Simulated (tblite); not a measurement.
# SiPNH4O (SMILES O[SiH]1NP1): GFN2-xTB

Aim: the vertical singlet–triplet gap of SiPNH4O at GFN2-xTB, from 2 runs. The job is set up through a Python script.

The results are computed with tblite 0.8.0.

32 further runs of the same task are left out: 32 set aside as unsound or not needed.

### Step 1. Starting point

The species is SiPNH4O (8 atoms), meant as a singlet with charge 0. As SMILES, `O[SiH]1NP1`. The coordinates come from a GFN2-xTB relaxation. This is one conformer, not always the lowest.

Bond lengths: O1–Si2 1.617 Å, Si2–N3 1.722 Å, Si2–P4 2.219 Å, N3–P4 1.792 Å, O1–H5 0.954 Å, Si2–H6 1.443 Å, N3–H7 1.006 Å, P4–H8 1.411 Å. Some angles: O1–Si2–N3 114.2°, O1–Si2–P4 123.2°, N3–Si2–P4 52.2°, Si2–N3–P4 78.3°, Si2–P4–N3 49.5°, O1–Si2–H6 105.4°, N3–Si2–H6 127.0°, P4–Si2–H6 126.6°, Si2–O1–H5 120.1°, Si2–N3–H7 132.1°.

### Step 2. Energy and gradient at GFN2-xTB

job.py reads:

```python
import json
import numpy as np
from tblite.interface import Calculator

symbols = ["O", "Si", "N", "P", "H", "H", "H", "H"]
numbers = np.array([8, 14, 7, 15, 1, 1, 1, 1])
positions = np.array([  # bohr
    [-0.797162, 3.406647, -1.418296],
    [0.199461, 1.163958, 0.401983],
    [0.670040, -1.675790, -1.116412],
    [-1.887194, -2.429432, 0.971300],
    [-1.751096, 3.013697, -2.897366],
    [1.875648, 2.368791, 2.182312],
    [2.199207, -2.791239, -1.289114],
    [-0.508922, -3.056632, 3.165556],
])

tb = Calculator("GFN2-xTB", numbers, positions, charge=0, uhf=0)
tb.set("accuracy", 0.1)
tb.add("spin-polarization", 1.0)
res = tb.singlepoint()

print(f"Energy: {res.get('energy'):.8f} Eh")
eps = np.atleast_2d(res.get("orbital-energies")) * 27.211386
occ = np.atleast_2d(res.get("orbital-occupations"))
filled = occ.sum(axis=0) if eps.shape[0] == 1 else occ[0]
homo = np.nonzero(filled > 0.5)[0].max()
print("  MO   occupation   energy/eV")
for i in range(max(0, homo - 4), min(eps.shape[1], homo + 5)):
    print(f"{i + 1:4d} {filled[i]:10.4f} {eps[0, i]:12.4f}")
mu = res.get("dipole") * 2.541746
print(f"dipole: {np.linalg.norm(mu):.4f} D, components " + " ".join(f"{c:.4f}" for c in mu))
q = res.get("charges")
g = res.get("gradient")
print("atom     charge      dE/dx        dE/dy        dE/dz   (Eh/bohr)")
for i, s in enumerate(symbols):
    print(f"{s:<2}{i + 1:<3} {q[i]:9.4f} {g[i, 0]:12.7f} {g[i, 1]:12.7f} {g[i, 2]:12.7f}")
print(f"gradient norm {np.linalg.norm(g):.6f} Eh/bohr")
out = {k: np.asarray(res.get(k)).tolist() for k in ("energy", "gradient", "charges", "dipole", "orbital-energies", "orbital-occupations")}
out.update(symbols=symbols, positions=(positions * 0.529177210903).tolist())
json.dump(out, open("results.json", "w"))
```

Command:

```console
$ python job.py
```

The program printed:

```text
------------------------------------------------------------
  cycle        total energy    energy error   density error
------------------------------------------------------------
      1     -12.97498720597  -1.3075384E+01   2.4277644E-01
      2     -13.22209501511  -2.4710781E-01   1.4182723E-01
      3     -13.28128746478  -5.9192450E-02   7.4116605E-02
      4     -13.29672266723  -1.5435202E-02   2.6069463E-02
      5     -13.30254930357  -5.8266363E-03   1.2954808E-02
      6     -13.30260756894  -5.8265371E-05   5.9109953E-03
      7     -13.30272996850  -1.2239956E-04   1.9660722E-03
      8     -13.30271537108   1.4597418E-05   1.3269201E-03
      9     -13.30273067445  -1.5303368E-05   3.2149175E-04
     10     -13.30273086883  -1.9437398E-07   1.9543980E-04
     11     -13.30273116417  -2.9534017E-07   4.3601022E-05
     12     -13.30273116431  -1.4296297E-10   1.7555886E-05
     13     -13.30273116492  -6.1313443E-10   4.6912864E-06
     14     -13.30273116482   1.0225243E-10   3.7136925E-06
     15     -13.30273116496  -1.3418777E-10   5.9645447E-07
------------------------------------------------------------

 total:                                   0.009 sec
Energy: -13.30273116 Eh
  MO   occupation   energy/eV
   8     1.0000     -13.3190
   9     1.0000     -12.0118
  10     1.0000     -11.4875
  11     1.0000     -10.6455
  12     1.0000      -9.4953
  13     0.0000      -6.0806
  14     0.0000      -5.1470
  15     0.0000      -4.2142
  16     0.0000      -3.8124
dipole: 1.7248 D, components 1.3325 1.0294 0.3738
atom     charge      dE/dx        dE/dy        dE/dz   (Eh/bohr)
O 1     -0.4685   -0.0000648    0.0001712    0.0000013
Si2      0.5364    0.0001174   -0.0000591   -0.0001688
N 3     -0.3936   -0.0001456    0.0000020   -0.0000199
P 4     -0.1140   -0.0000445    0.0000730   -0.0000803
H 5      0.3175    0.0000953   -0.0001240    0.0001491
H 6     -0.0306   -0.0001053   -0.0000104   -0.0000107
H 7      0.1438    0.0000855   -0.0000228    0.0000302
H 8      0.0091    0.0000619   -0.0000300    0.0000991
gradient norm 0.000443 Eh/bohr
```

Run time: 0.21 s. Hardware: 1 thread of Intel Xeon at 2.70GHz, shared host.

### Step 3. The triplet at the same level

start.xyz reads:

```xyz
8
start geometry
O     -0.421840     1.802720    -0.750530
Si     0.105550     0.615940     0.212720
N      0.354570    -0.886790    -0.590780
P     -0.998660    -1.285600     0.513990
H     -0.926640     1.594780    -1.533220
H      0.992550     1.253510     1.154830
H      1.163770    -1.477060    -0.682170
H     -0.269310    -1.617500     1.675140
```

xtb_job.py reads:

```python
"""GFN2-xTB energy and gradient"""
import json
import numpy as np
from tblite.interface import Calculator
from tblite.interface import symbols_to_numbers

symbols = list(map(str, np.loadtxt("start.xyz", skiprows=2, usecols=0, dtype=str, ndmin=1)))
numbers = np.array(symbols_to_numbers(symbols))
positions = np.loadtxt("start.xyz", skiprows=2, usecols=(1, 2, 3), ndmin=2) / 0.52917721

xtb = Calculator("GFN2-xTB", numbers, positions, charge=0, uhf=2)
xtb.set("verbosity", 0)
xtb.set("accuracy", 0.1)
xtb.add("spin-polarization", 1.0)
res = xtb.singlepoint()

print(f"Total energy: {res.get('energy'):.8f} Eh")
eps = np.atleast_2d(res.get("orbital-energies")) * 27.211386
occ = np.atleast_2d(res.get("orbital-occupations"))
filled = occ.sum(axis=0) if eps.shape[0] == 1 else occ[0]
homo = np.nonzero(filled > 0.5)[0].max()
print("  MO   occupation   energy/eV")
for i in range(max(0, homo - 4), min(eps.shape[1], homo + 5)):
    print(f"{i + 1:4d} {filled[i]:10.4f} {eps[0, i]:12.4f}")
mu = res.get("dipole") * 2.541746
print(f"|mu|: {np.linalg.norm(mu):.4f} D, components " + " ".join(f"{c:.4f}" for c in mu))
q = res.get("charges")
g = res.get("gradient")
print("atom     charge      dE/dx        dE/dy        dE/dz   (Eh/bohr)")
for i, s in enumerate(symbols):
    print(f"{s:<2}{i + 1:<3} {q[i]:9.4f} {g[i, 0]:12.7f} {g[i, 1]:12.7f} {g[i, 2]:12.7f}")
print(f"gradient norm {np.linalg.norm(g):.6f} Eh/bohr")
out = {k: np.asarray(res.get(k)).tolist() for k in ("energy", "gradient", "charges", "dipole", "orbital-energies", "orbital-occupations")}
out.update(symbols=symbols, positions=(positions * 0.529177210903).tolist())
json.dump(out, open("results.json", "w"))
```

Command:

```console
$ python xtb_job.py
```

The program printed:

```text
Total energy: -13.18598766 Eh
  MO   occupation   energy/eV
   9     1.0000     -12.4901
  10     1.0000     -12.1613
  11     1.0000     -11.1831
  12     1.0000     -10.1883
  13     1.0000      -6.5878
  14     0.0000      -5.8318
  15     0.0000      -4.5915
  16     0.0000      -4.0322
  17     0.0000      -3.0987
|mu|: 1.6429 D, components 1.4310 -0.6442 -0.4861
atom     charge      dE/dx        dE/dy        dE/dz   (Eh/bohr)
O 1     -0.4743   -0.0022870   -0.0005809    0.0108735
Si2      0.5096   -0.0151038   -0.0664391   -0.0173565
N 3     -0.3621    0.0156671    0.0091919    0.0008090
P 4     -0.1296    0.0166809    0.0602750    0.0035132
H 5      0.3177   -0.0001508   -0.0008006    0.0013937
H 6     -0.0260   -0.0144870   -0.0005156    0.0045306
H 7      0.1515   -0.0035003   -0.0027710   -0.0038655
H 8      0.0132    0.0031808    0.0016403    0.0001019
gradient norm 0.097993 Eh/bohr
```

Run time: 0.27 s. Hardware: 1 thread of Intel Xeon at 2.70GHz, shared host.

### Step 4. Outcome

At GFN2-xTB:

```
                                        quantity         value
                           singlet: total energy  -13.30273 Eh
                          singlet: dipole moment        1.72 D
                            singlet: HOMO energy      -9.50 eV
                            singlet: LUMO energy      -6.08 eV
                          singlet: HOMO–LUMO gap       3.41 eV
               singlet: largest force on an atom    0.011 eV/Å
                           triplet: total energy  -13.18599 Eh
                          triplet: dipole moment        1.64 D
  triplet: HOMO energy (as the program lists it)      -6.59 eV
  triplet: LUMO energy (as the program lists it)      -5.83 eV
               triplet: largest force on an atom    3.615 eV/Å
vertical energy of the triplet above the singlet      3.177 eV
```

What this shows: At this shape the triplet lies 3.18 eV (307 kJ/mol) above the singlet. Mulliken charges (singlet) run from -0.47 on O1 to +0.54 on Si2.
